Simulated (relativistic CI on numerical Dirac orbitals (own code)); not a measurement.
# Mc⁺: one ion under different settings

Aim: see what numerical and physical settings do to the SCF, the total energy and the lowest levels of Mc⁺.

The numbers are computed with relativistic CI on numerical Dirac orbitals (own code) version 3 (Dirac-Coulomb-Breit CI, KLI orbitals optimised for each configuration, model QED (radiative potential, 1s self-energy scaled to tabulated hydrogen-like ionisation energies), numerical settings as typed), except any that are marked as measured or tabulated.

### Step 1. The system

```
ion            : Mc⁺ (Mc II)
nuclear charge : 115
electrons      : 114
isotope        : A = 290
```

### Step 2. Usual settings

Input settings:

```ini
atom Mc  Z=115  charge=1  electrons=114
nucleus A=290  rms_radius_fm=6.1036
hamiltonian dirac-coulomb  breit=on  qed=on  c_scale=1
orbitals kli  potential=per-configuration
slater_scale 1
correlation none
mixing on
grid step=0.0125 r_max=196.9
scf mixing=0.4 start=green max_iterations=150 tolerance=2e-08 node_fill=0.05
configurations
  [Rn] 5f14 6d10 7s2 7p2
  [Rn] 5f14 6d10 7s2 7p 7d
  [Rn] 5f14 6d10 7s2 7p 8s
end
```

Started as:

```sh
$ python run_levels.py task.json out
```

One command runs all members of the session, one after another, from task.json.

The program writes no log. Results of the run, from its result record (rounded, main fields):

```text
{
  "status": "converged",
  "levels [i, E_cm, J2, conf, term, w_term, w_jj]": [
    [0, 0, 0, "7p2", "3P", 0.7368, 0.9941],
    [1, 43905.74, 2, "7p2", "3P", 1, 1],
    [2, 48527.316, 4, "7p2", "1D", 0.6022, 0.9955],
    [3, 79825.606, 0, "7p 8s", "3P*", 1, 1],
    [4, 80442.82, 2, "7p 8s", "3P*", 0.6847, 0.9959],
    [5, 96002.543, 4, "7p 7d", "3F*", 0.7452, 0.9998],
    [6, 98746.101, 4, "7p 7d", "3P*", 0.4573, 0.9988],
    [7, 99054.841, 6, "7p 7d", "3F*", 0.4941, 0.9964],
    [8, 99144.948, 2, "7p 7d", "3D*", 0.5309, 0.9917],
    [9, 101156.32, 4, "7p2", "3P", 0.6022, 0.9955],
    [10, 112266.56, 0, "7p2", "1S", 0.7368, 0.9941],
    [11, 136341.1, 4, "7p 8s", "3P*", 0.9977, 0.9977],
    [12, 139424.45, 2, "7p 8s", "1P*", 0.6159, 0.9072],
    [13, 153384.42, 4, "7p 7d", "1D*", 0.57, 0.6525],
    "... 7 more rows left out ..."
  ],
  "total_energy [Ha]": -50796.75381,
  "n_levels_all": 21,
  "overlap": 3.30402e-11,
  "scf_iterations": [12, 12, 12],
  "orbital_energies [Ha]": {"1s": -7558.27, "2s": -1556.15, "2p1/2": -1521.22, "2p3/2": -1057.64, "3s": -420.003, "3p1/2": -401.854, "3p3/2": -289.305, "3d3/2": -259.943, "3d5/2": -241.415, "4s": -122.089, "4p1/2": -112.958, "4p3/2": -80.5672, "4d3/2": -66.2171, "4d5/2": -61.1413, "4f5/2": -42.3875, "4f7/2": -40.8825, "5s": -32.7983, "5p1/2": -28.6291, "5p3/2": -19.253, "5d3/2": -13.1374, "5d5/2": -11.8381, "5f5/2": -4.56653, "5f7/2": -4.27925, "6s": -6.7653, "6p1/2": -5.19928, "6p3/2": -3.10843, "6d3/2": -1.27912, "6d5/2": -1.09939, "7s": -1.04465, "7p1/2": -0.682106, "7p3/2": -0.461465},
  "configurations [conf, odd, states, E_av_Ha, breit_Ha, qed_Ha]": [
    ["7p2", 0, 15, -50947.94299, 88.83, 62.66],
    ["7p 7d", 1, 60, -50947.61689, 88.83, 62.66],
    ["7p 8s", 1, 12, -50947.70163, 88.83, 62.66]
  ],
  "scf_steps of the first configuration [iteration, E_Ha, residual, outer_eigenvalue_Ha]": [
    [1, -50896.36878, 3.28, -0.7622],
    [2, -50940.43855, 1.55, -0.4861],
    [3, -50946.69832, 0.609, -0.4526],
    [4, -50947.92703, 0.0742, -0.4698],
    [5, -50947.9326, 0.0299, -0.4627],
    [6, -50947.94013, 0.011, -0.4598],
    [7, -50947.94343, 0.00275, -0.462],
    [8, -50947.94296, 7.04e-05, -0.4615],
    [9, -50947.94297, 0.000139, -0.4614],
    [10, -50947.94299, 1.06e-06, -0.4615],
    [11, -50947.94299, 1.18e-06, -0.4615],
    [12, -50947.94299, 8.37e-09, -0.4615]
  ]
}
```

Wall time 0.91 s (1 thread, shared host).

### Step 3. Potential mixing 0.1, Slater scale 1.2

Changes to the settings of step 2:

```diff
@@ -4,3 +4,3 @@
 orbitals kli  potential=per-configuration
-slater_scale 1
+slater_scale 1.2
 correlation none
@@ -8,3 +8,3 @@
 grid step=0.0125 r_max=196.9
-scf mixing=0.4 start=green max_iterations=150 tolerance=2e-08 node_fill=0.05
+scf mixing=0.1 start=green max_iterations=150 tolerance=2e-08 node_fill=0.05
 configurations
```

Results of the run:

```text
{
  "status": "converged",
  "levels [i, E_cm, J2, conf, term, w_term]": [
    [0, 0, 0, "7p2", "3P", 0.749],
    [1, 42968.437, 2, "7p2", "3P", 1],
    [2, 48454.856, 4, "7p2", "1D", 0.5884],
    [3, 79647.739, 0, "7p 8s", "3P*", 1],
    [4, 80347.01, 2, "7p 8s", "3P*", 0.6866],
    [5, 95498.076, 4, "7p 7d", "3F*", 0.7446],
    [6, 98622.357, 4, "7p 7d", "3P*", 0.4524],
    [7, 98958.024, 6, "7p 7d", "3F*", 0.5037],
    "... 13 more rows left out ..."
  ],
  "total_energy [Ha]": -50796.752786,
  "n_levels_all": 21,
  "overlap": 3.30389e-11,
  "scf_iterations": [15, 18, 16],
  "orbital_energies [Ha]": {"1s": -7558.27, "2s": -1556.15, "2p1/2": -1521.22, "2p3/2": -1057.64, "3s": -420.003, "3p1/2": -401.854, "3p3/2": -289.305, "3d3/2": -259.943, "3d5/2": -241.415, "4s": -122.089, "4p1/2": -112.958, "4p3/2": -80.5672, "4d3/2": -66.2171, "4d5/2": -61.1413, "4f5/2": -42.3875, "4f7/2": -40.8825, "5s": -32.7983, "5p1/2": -28.6291, "5p3/2": -19.253, "5d3/2": -13.1374, "5d5/2": -11.8381, "5f5/2": -4.56653, "5f7/2": -4.27925, "6s": -6.7653, "6p1/2": -5.19928, "6p3/2": -3.10843, "6d3/2": -1.27912, "6d5/2": -1.09939, "7s": -1.04465, "7p1/2": -0.682106, "7p3/2": -0.461465},
  "configurations [conf, odd, states, E_av_Ha, breit_Ha, qed_Ha]": [
    ["7p2", 0, 15, -50947.94299, 88.83, 62.66],
    ["7p 7d", 1, 60, -50947.61689, 88.83, 62.66],
    ["7p 8s", 1, 12, -50947.70163, 88.83, 62.66]
  ],
  "scf_steps of the first configuration [iteration, E_Ha, residual, outer_eigenvalue_Ha]": [
    [1, -50896.36878, 3.28, -0.7622],
    [2, -50911.59042, 2.85, -0.6761],
    [3, -50944.71376, 0.864, -0.4306],
    [4, -50944.61679, 0.862, -0.4282],
    [5, -50947.87779, 0.174, -0.4817],
    [6, -50947.90296, 0.127, -0.4767],
    [7, -50947.93322, 0.0319, -0.4576],
    [8, -50947.93921, 0.0143, -0.4598],
    [9, -50947.94387, 0.00571, -0.4625],
    [10, -50947.94305, 0.000699, -0.4617],
    [11, -50947.94297, 9.36e-05, -0.4614],
    [12, -50947.94298, 5.57e-05, -0.4615],
    [13, -50947.94299, 2.52e-06, -0.4615],
    [14, -50947.94299, 2.27e-07, -0.4615],
    [15, -50947.94299, 1.19e-08, -0.4615]
  ]
}
```

Run time: 1.1 s. Hardware: 1 thread, shared host.

### Step 4. Slater scale 0.6

Changes to the settings of step 3:

```diff
@@ -4,3 +4,3 @@
 orbitals kli  potential=per-configuration
-slater_scale 1.2
+slater_scale 0.6
 correlation none
@@ -8,3 +8,3 @@
 grid step=0.0125 r_max=196.9
-scf mixing=0.1 start=green max_iterations=150 tolerance=2e-08 node_fill=0.05
+scf mixing=0.4 start=green max_iterations=150 tolerance=2e-08 node_fill=0.05
 configurations
```

Results of the run:

```text
{
  "status": "converged",
  "levels [i, E_cm, J2, conf, term, w_term]": [
    [0, 0, 0, "7p2", "3P", 0.7106],
    [1, 45918.601, 2, "7p2", "3P", 1],
    [2, 48749.494, 4, "7p2", "1D", 0.6289],
    [3, 80319.312, 0, "7p 8s", "3P*", 1],
    [4, 80735.768, 2, "7p 8s", "3P*", 0.6796],
    [5, 97147.024, 4, "7p 7d", "3F*", 0.7461],
    [6, 99094.388, 2, "7p 7d", "3D*", 0.5205],
    [7, 99116.038, 4, "7p 7d", "3P*", 0.4668],
    "... 13 more rows left out ..."
  ],
  "total_energy [Ha]": -50796.756487,
  "n_levels_all": 21,
  "overlap": 3.30402e-11,
  "scf_iterations": [12, 12, 12],
  "orbital_energies [Ha]": {"1s": -7558.27, "2s": -1556.15, "2p1/2": -1521.22, "2p3/2": -1057.64, "3s": -420.003, "3p1/2": -401.854, "3p3/2": -289.305, "3d3/2": -259.943, "3d5/2": -241.415, "4s": -122.089, "4p1/2": -112.958, "4p3/2": -80.5672, "4d3/2": -66.2171, "4d5/2": -61.1413, "4f5/2": -42.3875, "4f7/2": -40.8825, "5s": -32.7983, "5p1/2": -28.6291, "5p3/2": -19.253, "5d3/2": -13.1374, "5d5/2": -11.8381, "5f5/2": -4.56653, "5f7/2": -4.27925, "6s": -6.7653, "6p1/2": -5.19928, "6p3/2": -3.10843, "6d3/2": -1.27912, "6d5/2": -1.09939, "7s": -1.04465, "7p1/2": -0.682106, "7p3/2": -0.461465},
  "configurations [conf, odd, states, E_av_Ha, breit_Ha, qed_Ha]": [
    ["7p2", 0, 15, -50947.94299, 88.83, 62.66],
    ["7p 7d", 1, 60, -50947.61689, 88.83, 62.66],
    ["7p 8s", 1, 12, -50947.70163, 88.83, 62.66]
  ],
  "scf_steps of the first configuration [iteration, E_Ha, residual, outer_eigenvalue_Ha]": [
    [1, -50896.36878, 3.28, -0.7622],
    [2, -50940.43855, 1.55, -0.4861],
    [3, -50946.69832, 0.609, -0.4526],
    [4, -50947.92703, 0.0742, -0.4698],
    [5, -50947.9326, 0.0299, -0.4627],
    [6, -50947.94013, 0.011, -0.4598],
    [7, -50947.94343, 0.00275, -0.462],
    [8, -50947.94296, 7.04e-05, -0.4615],
    [9, -50947.94297, 0.000139, -0.4614],
    [10, -50947.94299, 1.06e-06, -0.4615],
    [11, -50947.94299, 1.18e-06, -0.4615],
    [12, -50947.94299, 8.37e-09, -0.4615]
  ]
}
```

Wall time 0.89 s (1 thread, shared host).

### Step 5. Breit term off

Changes to the settings of step 4:

```diff
@@ -2,5 +2,5 @@
 nucleus A=290  rms_radius_fm=6.1036
-hamiltonian dirac-coulomb  breit=on  qed=on  c_scale=1
+hamiltonian dirac-coulomb  breit=off  qed=on  c_scale=1
 orbitals kli  potential=per-configuration
-slater_scale 0.6
+slater_scale 1
 correlation none
```

Results of the run:

```text
{
  "status": "converged",
  "levels [i, E_cm, J2, conf, term, w_term]": [
    [0, 0, 0, "7p2", "3P", 0.7358],
    [1, 44801.141, 2, "7p2", "3P", 1],
    [2, 49427.264, 4, "7p2", "1D", 0.6033],
    [3, 80574.369, 0, "7p 8s", "3P*", 1],
    [4, 81193.849, 2, "7p 8s", "3P*", 0.6845],
    [5, 96799.075, 4, "7p 7d", "3F*", 0.7452],
    [6, 99569.643, 4, "7p 7d", "3P*", 0.4577],
    [7, 99880.782, 6, "7p 7d", "3F*", 0.4933],
    "... 13 more rows left out ..."
  ],
  "total_energy [Ha]": -50885.587061,
  "n_levels_all": 21,
  "overlap": 3.30402e-11,
  "scf_iterations": [12, 12, 12],
  "orbital_energies [Ha]": {"1s": -7558.27, "2s": -1556.15, "2p1/2": -1521.22, "2p3/2": -1057.64, "3s": -420.003, "3p1/2": -401.854, "3p3/2": -289.305, "3d3/2": -259.943, "3d5/2": -241.415, "4s": -122.089, "4p1/2": -112.958, "4p3/2": -80.5672, "4d3/2": -66.2171, "4d5/2": -61.1413, "4f5/2": -42.3875, "4f7/2": -40.8825, "5s": -32.7983, "5p1/2": -28.6291, "5p3/2": -19.253, "5d3/2": -13.1374, "5d5/2": -11.8381, "5f5/2": -4.56653, "5f7/2": -4.27925, "6s": -6.7653, "6p1/2": -5.19928, "6p3/2": -3.10843, "6d3/2": -1.27912, "6d5/2": -1.09939, "7s": -1.04465, "7p1/2": -0.682106, "7p3/2": -0.461465},
  "configurations [conf, odd, states, E_av_Ha, breit_Ha, qed_Ha]": [
    ["7p2", 0, 15, -50947.94299, 0, 62.66],
    ["7p 7d", 1, 60, -50947.61689, 0, 62.66],
    ["7p 8s", 1, 12, -50947.70163, 0, 62.66]
  ],
  "scf_steps of the first configuration [iteration, E_Ha, residual, outer_eigenvalue_Ha]": [
    [1, -50896.36878, 3.28, -0.7622],
    [2, -50940.43855, 1.55, -0.4861],
    [3, -50946.69832, 0.609, -0.4526],
    [4, -50947.92703, 0.0742, -0.4698],
    [5, -50947.9326, 0.0299, -0.4627],
    [6, -50947.94013, 0.011, -0.4598],
    [7, -50947.94343, 0.00275, -0.462],
    [8, -50947.94296, 7.04e-05, -0.4615],
    [9, -50947.94297, 0.000139, -0.4614],
    [10, -50947.94299, 1.06e-06, -0.4615],
    [11, -50947.94299, 1.18e-06, -0.4615],
    [12, -50947.94299, 8.37e-09, -0.4615]
  ]
}
```

It took 0.79 s on 1 thread, shared host.

### Step 6. Grid step 0.02, start potential bare

Input settings:

```ini
atom Mc  Z=115  charge=1  electrons=114
nucleus A=290  rms_radius_fm=6.1036
hamiltonian dirac-coulomb  breit=on  qed=on  c_scale=1
orbitals kli  potential=per-configuration
slater_scale 1
correlation none
mixing on
grid step=0.02 r_max=196.9
scf mixing=0.4 start=bare max_iterations=150 tolerance=2e-08 node_fill=0.05
configurations
  [Rn] 5f14 6d10 7s2 7p2
  [Rn] 5f14 6d10 7s2 7p 7d
  [Rn] 5f14 6d10 7s2 7p 8s
end
```

Results of the run:

```text
{
  "status": "converged",
  "levels [i, E_cm, J2, conf, term, w_term]": [
    [0, 0, 0, "7p2", "3P", 0.7368],
    [1, 43905.729, 2, "7p2", "3P", 1],
    [2, 48527.306, 4, "7p2", "1D", 0.6022],
    [3, 79825.595, 0, "7p 8s", "3P*", 1],
    [4, 80442.809, 2, "7p 8s", "3P*", 0.6847],
    [5, 96002.528, 4, "7p 7d", "3F*", 0.7452],
    [6, 98746.084, 4, "7p 7d", "3P*", 0.4573],
    [7, 99054.825, 6, "7p 7d", "3F*", 0.4941],
    "... 13 more rows left out ..."
  ],
  "total_energy [Ha]": -50796.753423,
  "n_levels_all": 21,
  "overlap": 8.61138e-10,
  "scf_iterations": [26, 29, 25],
  "orbital_energies [Ha]": {"1s": -7558.27, "2s": -1556.15, "2p1/2": -1521.22, "2p3/2": -1057.64, "3s": -420.003, "3p1/2": -401.854, "3p3/2": -289.305, "3d3/2": -259.943, "3d5/2": -241.415, "4s": -122.089, "4p1/2": -112.958, "4p3/2": -80.5672, "4d3/2": -66.2171, "4d5/2": -61.1413, "4f5/2": -42.3875, "4f7/2": -40.8825, "5s": -32.7983, "5p1/2": -28.6291, "5p3/2": -19.253, "5d3/2": -13.1374, "5d5/2": -11.8381, "5f5/2": -4.56653, "5f7/2": -4.27925, "6s": -6.7653, "6p1/2": -5.19928, "6p3/2": -3.10843, "6d3/2": -1.27912, "6d5/2": -1.09939, "7s": -1.04465, "7p1/2": -0.682106, "7p3/2": -0.461465},
  "configurations [conf, odd, states, E_av_Ha, breit_Ha, qed_Ha]": [
    ["7p2", 0, 15, -50947.94245, 88.83, 62.66],
    ["7p 7d", 1, 60, -50947.61635, 88.83, 62.66],
    ["7p 8s", 1, 12, -50947.70109, 88.83, 62.66]
  ],
  "scf_steps of the first configuration [iteration, E_Ha, residual, outer_eigenvalue_Ha]": [
    [1, -45116.4395, 25.9, -140.8],
    [2, -49189.26976, 16.3, -62.48],
    [3, -49269.147, 19.3, -1.349],
    [4, -50049.79747, 22.2, -1.628],
    [5, -50403.90495, 18, -0.01929],
    [6, -50937.47245, 1.06, -2.255],
    [7, -50942.48401, 0.945, -0.9804],
    [8, -50921.09805, 2.85, -0.682],
    [9, -50919.29739, 2.89, -0.7649],
    [10, -50938.05924, 1.74, -0.3541],
    ["...", "...", "...", "..."],
    [17, -50947.94373, 0.0161, -0.4707],
    [18, -50947.94229, 0.00209, -0.4604],
    [19, -50947.94233, 0.00112, -0.4608],
    [20, -50947.94245, 1.93e-05, -0.4615],
    [21, -50947.94245, 1.45e-05, -0.4615],
    [22, -50947.94245, 7.51e-07, -0.4615],
    [23, -50947.94245, 2.96e-07, -0.4615],
    [24, -50947.94245, 7.68e-08, -0.4615],
    [25, -50947.94245, 3.79e-08, -0.4615],
    [26, -50947.94245, 7.27e-09, -0.4615]
  ]
}
```

It took 1.1 s on 1 thread, shared host.

### Step 7. Node fill 50

Changes to the settings of step 6:

```diff
@@ -7,4 +7,4 @@
 mixing on
-grid step=0.02 r_max=196.9
-scf mixing=0.4 start=bare max_iterations=150 tolerance=2e-08 node_fill=0.05
+grid step=0.0125 r_max=196.9
+scf mixing=0.4 start=green max_iterations=57 tolerance=2e-08 node_fill=50
 configurations
```

Results of the run:

```text
{
  "status": "converged",
  "levels [i, E_cm, J2, conf, term, w_term]": [
    [0, 0, 0, "7p2", "3P", 0.7122],
    [1, 61904.985, 2, "7p2", "3P", 1],
    [2, 65863.329, 4, "7p2", "1D", 0.6274],
    [3, 92578.21, 0, "7p 8s", "3P*", 1],
    [4, 93090.422, 2, "7p 8s", "3P*", 0.6794],
    [5, 108514.72, 4, "7p 7d", "3F*", 0.7449],
    [6, 110537.37, 2, "7p 7d", "3D*", 0.5197],
    [7, 110907.47, 4, "7p 7d", "3P*", 0.4661],
    "... 13 more rows left out ..."
  ],
  "total_energy [Ha]": -50794.970635,
  "n_levels_all": 21,
  "overlap": 3.40708e-11,
  "scf_iterations": [13, 15, 16],
  "orbital_energies [Ha]": {"1s": -7529.81, "2s": -1542.61, "2p1/2": -1505.36, "2p3/2": -1046.29, "3s": -413.64, "3p1/2": -395.103, "3p3/2": -284.019, "3d3/2": -254.487, "3d5/2": -236.315, "4s": -118.91, "4p1/2": -109.75, "4p3/2": -78.0035, "4d3/2": -63.6945, "4d5/2": -58.7787, "4f5/2": -40.0668, "4f7/2": -38.6259, "5s": -31.5138, "5p1/2": -27.3724, "5p3/2": -18.1775, "5d3/2": -12.1715, "5d5/2": -10.924, "5f5/2": -3.83517, "5f7/2": -3.56892, "6s": -6.24937, "6p1/2": -4.71211, "6p3/2": -2.69946, "6d3/2": -0.973917, "6d5/2": -0.818488, "7s": -0.863993, "7p1/2": -0.534933, "7p3/2": -0.360951},
  "configurations [conf, odd, states, E_av_Ha, breit_Ha, qed_Ha]": [
    ["7p2", 0, 15, -50944.89385, 87.94, 62.39],
    ["7p 7d", 1, 60, -50944.5677, 87.94, 62.39],
    ["7p 8s", 1, 12, -50944.64987, 87.94, 62.39]
  ],
  "scf_steps of the first configuration [iteration, E_Ha, residual, outer_eigenvalue_Ha]": [
    [1, -50896.36878, 3.82, -0.7622],
    [2, -50942.66694, 1.76, -0.4293],
    [3, -50944.84504, 0.724, -0.3796],
    [4, -50945.1493, 0.112, -0.3722],
    [5, -50944.90461, 0.0456, -0.3654],
    [6, -50944.83894, 0.0167, -0.3596],
    [7, -50944.90262, 0.00275, -0.3614],
    [8, -50944.89871, 0.00144, -0.3611],
    [9, -50944.8933, 0.000174, -0.3609],
    [10, -50944.89386, 3.42e-06, -0.3609],
    [11, -50944.89385, 7.21e-07, -0.3609],
    [12, -50944.89385, 6.62e-08, -0.3609],
    [13, -50944.89385, 1.85e-08, -0.3609]
  ]
}
```

It took 1 s on 1 thread, shared host.

This setting is unsound; the numbers are not properties of the ion.

### Step 8. The runs side by side

| setting | total energy less usual (Ha) | largest shift of a level among the lowest eight of both runs, same label and place (cm⁻¹) | SCF iterations | time | lowest level | kind of change |
| --- | --- | --- | --- | --- | --- | --- |
| usual | 0 | 0 | 36 | 0.91 s | 7p2 [7p1/2^2] J=0 | - |
| potential mixing 0.1, Slater scale 1.2 | 0.00102 | 937 | 49 | 1.1 s | 7p2 [7p1/2^2] J=0 | model term |
| Slater scale 0.6 | -0.00268 | 2010 | 36 | 0.89 s | 7p2 [7p1/2^2] J=0 | model term |
| Breit term off | -88.8 | 900 | 36 | 0.79 s | 7p2 [7p1/2^2] J=0 | model term |
| grid step 0.02, start potential bare | 0.000386 | 0.0161 | 80 | 1.1 s | 7p2 [7p1/2^2] J=0 | numerical |
| node fill 50 | 1.78 | 18000 | 44 | 1 s | 7p2 [7p1/2^2] J=0 | unsound |

### Step 9. Results

```
                    quantity              value
lowest level, usual settings  7p2 [7p1/2^2] J=0
                total energy     -50796.7538 Ha
            first excitation         43906 cm⁻¹
```

In words: Among the runs whose levels can be followed, they move most under «node fill 50» (unsound), by up to 18000 cm⁻¹. «Grid step 0.02, start potential bare» costs 80 SCF iterations against 36. Only the listed configurations are in the model. Near neutrality, missing correlation can shift configurations against each other by thousands of cm⁻¹. The first configuration was taken from a lighter ion with as many electrons.
